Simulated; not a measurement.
# C5H6 (Bicyclo[2.1.0]pent-2-ene) at HF/STO-3G

Aim: the electronic atomisation energy of C5H6 (Bicyclo[2.1.0]pent-2-ene) at HF/STO-3G, from 3 runs. 

The calculation is run with an electronic-structure code.

27 further runs of the same task are left out: 27 set aside as unsound or not needed.

## Step 1: The molecule

The species is C5H6 (11 atoms), meant as a singlet with charge 0. As SMILES, `C1=CC2CC12`. The coordinates come from a PBE0-D4/def2-TZVP relaxation.

Bond lengths: C1–C2 1.337 Å, C2–C3 1.511 Å, C3–C4 1.507 Å, C1–C5 1.511 Å, C3–C5 1.512 Å, C4–C5 1.507 Å, C1–H6 1.083 Å, C2–H7 1.083 Å, C3–H8 1.081 Å, C4–H9 1.085 Å, C4–H10 1.087 Å, C5–H11 1.081 Å. Some angles: C1–C2–C3 93.3°, C2–C1–C5 93.3°, C2–C3–C4 109.1°, C2–C3–C5 86.7°, C4–C3–C5 59.9°, C3–C4–C5 60.2°, C1–C5–C3 86.7°, C1–C5–C4 109.1°, C3–C5–C4 59.9°, C1–C2–H7 133.9°.

## Step 2: A single-point energy at HF/STO-3G

job.yaml reads:

```yaml
crystal:
  periodic: [false, false, false]
  atoms:
    - {symbol: C, position_ang: [-0.775430, 0.257690, -1.077650]}
    - {symbol: C, position_ang: [-0.823310, -0.948120, -0.502220]}
    - {symbol: C, position_ang: [0.469570, -0.737160, 0.251180]}
    - {symbol: C, position_ang: [0.353180, 0.507710, 1.093220]}
    - {symbol: C, position_ang: [0.523760, 0.626810, -0.399740]}
    - {symbol: H, position_ang: [-1.478230, 0.838770, -1.662710]}
    - {symbol: H, position_ang: [-1.579880, -1.721260, -0.441070]}
    - {symbol: H, position_ang: [1.295670, -1.427440, 0.353340]}
    - {symbol: H, position_ang: [-0.604660, 0.757910, 1.537840]}
    - {symbol: H, position_ang: [1.223850, 0.759660, 1.693780]}
    - {symbol: H, position_ang: [1.395470, 1.085430, -0.845960]}
basis:
  gaussian: {orbitals: STO-3G}
hamiltonian: {xc: hf}
accuracy: high
output: {orbitals: {seedname: orbitals}}
```

Command:

```bash
$ dft run job.yaml --threads 1 --pin off --max-ram 3480MiB --events-out events.jsonl --progress --plain --runs-dir runs
```

Log:

```text
Warning: RAYON_NUM_THREADS=1 ignored (pool sized by the plan → 1); use --threads N
Functional definition: HF
  name "HF"
  exchange = exact_x
  correlation = 0
696 factors; integrals over basis functions are off by at most 2.0e-9 eV
mean field evaluation 1: about -5179.2331 eV, gradient 1.5e1 eV
mean field evaluation 2: about -5179.4715 eV, gradient 1.5e1 eV
mean field evaluation 4: about -5180.4016 eV, gradient 5.4e-1 eV
mean field evaluation 8: about -5180.4021 eV, gradient 6.1e-7 eV
mean field -5180.40205070 eV, -190.3762639604 hartree, gradient 8.1e-8 eV, S^2 0.000000; 0 other end points of the search recorded, 0 dependent functions left out
reference -5180.40205070 eV, -190.3762639604 hartree; 18, 18 occupied and 13, 13 virtual orbitals, 696 factors
Total energy: -5180.40205070 eV, -190.3762639604 hartree
```

Run time: 0.38 s. Hardware: 1 thread of Arm Neoverse V1, shared host.

## Step 3: The C atom, same level

molecule.yaml reads:

```yaml
crystal:
  periodic: [false, false, false]
  atoms:
    - {symbol: C, position_ang: [0.000000, 0.000000, 0.000000]}
basis:
  gaussian: {orbitals: STO-3G}
total_charge: 0
magnetization: {spin_polarized: true, initial_magnetization: 2}
hamiltonian: {xc: hf}
accuracy: high
```

Run the same way, it converges to -37.19839 Eh (log not shown).

## Step 4: The H atom

molecule.yaml reads:

```yaml
crystal:
  periodic: [false, false, false]
  atoms:
    - {symbol: H, position_ang: [0.000000, 0.000000, 0.000000]}
basis:
  gaussian:
    orbitals: STO-3G
magnetization:
  spin_polarized: true
  initial_magnetization: 1
hamiltonian:
  xc: hf
accuracy: high
```

Run the same way, it converges to -0.46658 Eh (log not shown).

## Step 5: What came out

Level: HF/STO-3G.

| quantity | value |
| --- | --- |
| molecule: total energy | -190.37626 Eh |
| molecule: HOMO energy | -7.25 eV |
| molecule: LUMO energy | 7.90 eV |
| molecule: HOMO–LUMO gap | 15.15 eV |
| C atom: total energy | -37.19839 Eh |
| C atom: ⟨S²⟩ | 2.000 |
| H atom: total energy | -0.46658 Eh |
| H atom: ⟨S²⟩ | 0.750 |
| electronic atomisation energy | 43.125 eV |

What this shows: Taking the molecule apart into free atoms costs 43.12 eV (994 kcal/mol), before zero-point energy and without spin-orbit coupling. Hartree–Fock lacks the correlation of the bonding pairs, which as a rule makes this value much too low; in minimal bases other errors can mask that. In a minimal basis such a difference can be off by several eV, whatever the method.
